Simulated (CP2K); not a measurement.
**C2H6GeOS (SMILES [OH][GeH]1[CH2]S[CH2]1): PM3**

What is the vertical ionisation energy of C2H6GeOS at PM3? 

Program for the calculation: CP2K 2026.2.

3 further runs of the same task are left out: 1 that didn't finish, 2 set aside as unsound or not needed.

## Step 1: The system as given

C2H6GeOS has 11 atoms, charge 0, and is taken as a singlet. As SMILES, `[OH][GeH]1[CH2]S[CH2]1`. Geometry: a rough force-field guess. This is one conformer, not always the lowest.

Bond lengths: O1–Ge2 1.725 Å, Ge2–C3 1.935 Å, C3–S4 1.815 Å, Ge2–C5 1.947 Å, S4–C5 1.788 Å, O1–H6 1.017 Å, Ge2–H7 1.580 Å, C3–H8 1.048 Å, C3–H9 1.157 Å, C5–H10 1.089 Å, C5–H11 1.083 Å. Some angles: O1–Ge2–C3 111.3°, O1–Ge2–C5 112.8°, C3–Ge2–C5 77.9°, Ge2–C3–S4 98.1°, C3–S4–C5 85.3°, Ge2–C5–S4 98.6°, O1–Ge2–H7 116.2°, C3–Ge2–H7 117.2°, C5–Ge2–H7 115.7°, Ge2–O1–H6 108.2°.

## Step 2: Energy and gradient at PM3

The input, molecule.xyz:

```xyz
11

O     -0.710100     1.935600     0.661900
Ge     0.450200     0.677300     0.446400
C     -0.320100    -1.060600     0.807900
S     -0.260300    -1.722600    -0.880900
C      0.380700    -0.115300    -1.330500
H     -1.583100     1.639300     0.232000
H      1.897300     0.957300     1.016100
H     -1.270100    -0.966200     1.241200
H      0.396000    -1.640600     1.507900
H     -0.299000     0.461000    -1.957300
H      1.383800    -0.222100    -1.724200
```

The input, molecule.inp:

```
&GLOBAL
   PROJECT molecule
   RUN_TYPE ENERGY_FORCE
   PRINT_LEVEL MEDIUM
&END

&FORCE_EVAL
   METHOD QS
   &DFT
      &QS
         METHOD PM3
         EPS_DEFAULT 1.0E-10
         &SE
            &COULOMB
               CUTOFF [angstrom] 50
               RC_RANGE [angstrom] 0
            &END
            &EXCHANGE
               CUTOFF [angstrom] 50
               RC_RANGE [angstrom] 0
            &END
         &END
      &END
      &POISSON
         PERIODIC NONE
         POISSON_SOLVER ANALYTIC
      &END
      &SCF
         SCF_GUESS ATOMIC
         EPS_SCF 1.0E-06
         MAX_SCF 80
         ADDED_MOS 2
         &DIAGONALIZATION
            ALGORITHM STANDARD
         &END
         &MIXING
            METHOD DIRECT_P_MIXING
            ALPHA 0.4
         &END
      &END
      &PRINT
         &MOMENTS
            PERIODIC F
            REFERENCE COM
            MAX_MOMENT 1
         &END
         &MO ON
            ENERGIES T
            OCCUPATION_NUMBERS T
            NDIGITS 6
            &EACH
               QS_SCF 0
            &END
            ADD_LAST NUMERIC
         &END
         &HIRSHFELD OFF
         &END
      &END
   &END
   &SUBSYS
      &CELL
         ABC 13.5 13.7 13.5
         PERIODIC NONE
      &END
      &TOPOLOGY
         COORD_FILE_NAME molecule.xyz
         COORD_FILE_FORMAT XYZ
         &CENTER_COORDINATES
         &END
      &END
   &END
   &PRINT
      &FORCES ON
      &END
   &END
&END
```

Launch:

```console
$ OMP_NUM_THREADS=1 cp2k.psmp molecule.inp > molecule.out
```

The program printed:

```text
CP2K| version string:                                       CP2K version 2026.2
[...]
 GLOBAL| Method name                                                        CP2K
[...]
 GLOBAL| Run type                                                   ENERGY_FORCE
[...]
                             - Atoms:                                         11
[...]
                             - Spherical basis functions:                     26
[...]
 Number of electrons:                                                         30
[...]
     1 P_Mix/Diag. 0.40E+00    0.0     0.77904691       -26.4101714577 -2.64E+01
[...]
    18 DIIS/Diag.  0.31E-06    0.0     0.00000057       -32.9569567545 -1.27E-11
  *** SCF run converged in    18 steps ***
  Core-core repulsion energy [eV]:                           1989.01687583894068
  Core Hamiltonian energy [eV]:                             -1399.76955690184013
  Two-electron integral energy [eV]:                        -2972.10343985397003
  Electronic energy [eV]:                                   -2885.82127682882538
  Total energy [eV]:                                         -896.80440098988447
  Atomic reference energy [eV]:                               895.43161304816806
  Heat of formation [kcal/mol]:                               -31.65724450120388
[...]
 SE_DIPOLE| Moment [Debye]         -0.65703305      -0.77065956      -0.54390440
 SE_DIPOLE| Derivative [a.u.]       0.00000000       0.00000000       0.00000000
 ENERGY| Total FORCE_EVAL ( QS ) energy [hartree]            -32.956956754473431
 FORCES| Atomic forces [hartree/bohr]
 FORCES|   Atom     x               y               z               |f|
 FORCES|      1 -8.25063623E-02  1.89351417E-02 -1.93757563E-02   8.68404246E-02
 FORCES|      2  5.16560715E-02 -2.93496092E-02  1.29188636E-04   5.94118336E-02
 FORCES|      3  4.70648426E-02 -3.96945935E-02  2.18421082E-02   6.53286909E-02
 FORCES|      4 -3.04018194E-03  1.21668800E-02  1.76472871E-02   2.16495362E-02
 FORCES|      5  6.22419518E-03  1.50503131E-03 -1.67181229E-02   1.79025517E-02
 FORCES|      6  4.66791628E-02  2.30658782E-02  2.64810423E-02   5.84142497E-02
 FORCES|      7 -1.94483224E-02 -1.70507862E-03 -6.23079337E-03   2.04931042E-02
 FORCES|      8 -2.87552098E-02 -3.17144413E-03  1.39093694E-02   3.20996995E-02
 FORCES|      9 -2.59017206E-02  1.21505542E-02 -1.69061011E-02   3.32317823E-02
 FORCES|     10  3.62559717E-03  1.31633684E-03 -8.01838920E-03   8.89787968E-03
 FORCES|     11  4.40192782E-03  4.78090313E-03 -1.27598328E-02   1.43194740E-02
 FORCES| Sum     4.44089210E-16  9.99200722E-16  1.36002321E-15
 FORCES| Total atomic force                                       1.74507319E-15
[...]
```

It took 0.42 s on 1 thread of Arm Neoverse N1, shared host; peak memory 0.14 GiB.

## Step 3: The doublet cation

molecule.xyz is that of step 2.

The input, qs.inp:

```
&GLOBAL
  PROJECT qs
  RUN_TYPE ENERGY_FORCE
  PRINT_LEVEL MEDIUM
&END GLOBAL

&FORCE_EVAL
  METHOD Quickstep
  &DFT
    CHARGE 1
    MULTIPLICITY 2
    UKS T
    &QS
      METHOD PM3
      EPS_DEFAULT 1.0E-10
      &SE
        &COULOMB
          CUTOFF [angstrom] 50
          RC_RANGE [angstrom] 0
        &END COULOMB
        &EXCHANGE
          CUTOFF [angstrom] 50
          RC_RANGE [angstrom] 0
        &END EXCHANGE
      &END SE
    &END QS
    &POISSON
      PERIODIC NONE
      POISSON_SOLVER ANALYTIC
    &END POISSON
    &SCF
      SCF_GUESS ATOMIC
      EPS_SCF 1.0E-06
      MAX_SCF 150
      &DIAGONALIZATION
        ALGORITHM STANDARD
      &END DIAGONALIZATION
      &MIXING
        METHOD DIRECT_P_MIXING
        ALPHA 0.4
      &END MIXING
    &END SCF
    &PRINT
      &MOMENTS
        PERIODIC F
        REFERENCE COM
        MAX_MOMENT 1
      &END MOMENTS
      &MO ON
        ENERGIES T
        OCCUPATION_NUMBERS T
        NDIGITS 6
        &EACH
          QS_SCF 0
        &END EACH
        ADD_LAST NUMERIC
      &END MO
      &HIRSHFELD OFF
      &END HIRSHFELD
    &END PRINT
  &END DFT
  &SUBSYS
    &CELL
      ABC 13.5 13.7 13.5
      PERIODIC NONE
    &END CELL
    &TOPOLOGY
      COORD_FILE_NAME molecule.xyz
      COORD_FILE_FORMAT XYZ
      &CENTER_COORDINATES
      &END CENTER_COORDINATES
    &END TOPOLOGY
  &END SUBSYS
  &PRINT
    &FORCES ON
    &END FORCES
  &END PRINT
&END FORCE_EVAL
```

Launch:

```console
$ OMP_NUM_THREADS=1 cp2k.psmp -i qs.inp > qs.out 2>&1
```

The program printed:

```text
CP2K| version string:                                       CP2K version 2026.2
[...]
 GLOBAL| Method name                                                        CP2K
[...]
 GLOBAL| Run type                                                   ENERGY_FORCE
[...]
                             - Atoms:                                         11
[...]
                             - Spherical basis functions:                     26
[...]
 Number of electrons:                                                         15
[...]
     1 P_Mix/Diag. 0.40E+00    0.0     0.40342533       -25.9805844943 -2.60E+01
[...]
    31 DIIS/Diag.  0.42E-06    0.0     0.00000086       -32.6521150793  4.61E-12
  *** SCF run converged in    31 steps ***
  Core-core repulsion energy [eV]:                           1989.01687583894068
  Core Hamiltonian energy [eV]:                             -1364.04594423664412
  Two-electron integral energy [eV]:                        -3026.96033750552078
  Electronic energy [eV]:                                   -2877.52611298940428
  Total energy [eV]:                                         -888.50923715046383
  Atomic reference energy [eV]:                               895.43161304816806
  Heat of formation [kcal/mol]:                               159.63379314714814
[...]
 SE_DIPOLE| Moment [Debye]          0.24776771       4.50368737       2.11186143
 SE_DIPOLE| Derivative [a.u.]       0.00000000       0.00000000       0.00000000
 ENERGY| Total FORCE_EVAL ( QS ) energy [hartree]            -32.652115079272733
 FORCES| Atomic forces [hartree/bohr]
 FORCES|   Atom     x               y               z               |f|
 FORCES|      1 -7.47082303E-02  7.88504125E-03 -2.20095467E-02   7.82809919E-02
 FORCES|      2  4.52170855E-02 -1.45670244E-02  5.10627253E-03   4.77792532E-02
 FORCES|      3  4.81404588E-02 -4.22040039E-02 -7.23587966E-04   6.40250365E-02
 FORCES|      4  3.13425573E-03  3.32036344E-02  2.72805898E-02   4.30875327E-02
 FORCES|      5 -2.85687832E-03 -1.84982037E-02 -5.70139153E-03   1.95665827E-02
 FORCES|      6  4.48381775E-02  2.57951634E-02  2.72586312E-02   5.84712373E-02
 FORCES|      7 -1.66082051E-02 -8.08756798E-04 -4.96886907E-03   1.73544295E-02
 FORCES|      8 -3.18895652E-02 -5.10320204E-03  1.60421690E-02   3.60602028E-02
 FORCES|      9 -2.43450673E-02  8.83735183E-03 -1.49039801E-02   2.98815949E-02
 FORCES|     10  1.64531051E-03  2.06563393E-03 -1.17227037E-02   1.20164750E-02
 FORCES|     11  7.43265825E-03  3.39436609E-03 -1.56575834E-02   1.76614282E-02
 FORCES| Sum    -6.93889390E-16  4.51028104E-17  2.49800181E-16
 FORCES| Total atomic force                                       7.38861881E-16
[...]
```

Wall time 0.48 s (1 thread of Arm Neoverse N1, shared host); peak memory 0.14 GiB.

## Step 4: What came out

At PM3:

| quantity | value |
| --- | --- |
| singlet C2H6GeOS: total energy | -32.95696 Eh |
| singlet C2H6GeOS: dipole moment | 1.15 D |
| singlet C2H6GeOS: HOMO energy | -8.80 eV |
| singlet C2H6GeOS: LUMO energy | -1.23 eV |
| singlet C2H6GeOS: HOMO–LUMO gap | 7.57 eV |
| singlet C2H6GeOS: heat of formation at this unrelaxed shape | -31.7 kcal/mol |
| singlet C2H6GeOS: largest force on an atom | 4.466 eV/Å |
| doublet cation: total energy | -32.65212 Eh |
| doublet cation: HOMO energy (highest over α and β) | -15.26 eV |
| doublet cation: heat of formation at this unrelaxed shape | 159.6 kcal/mol |
| doublet cation: largest force on an atom | 4.025 eV/Å |
| vertical ionisation energy (to the doublet cation) | 8.295 eV |

What this shows: Removing an electron at fixed nuclei costs 8.30 eV (191 kcal/mol). The largest force (singlet C2H6GeOS) is 4.47 eV/Å: the shape isn't a stationary point for this species at this level.
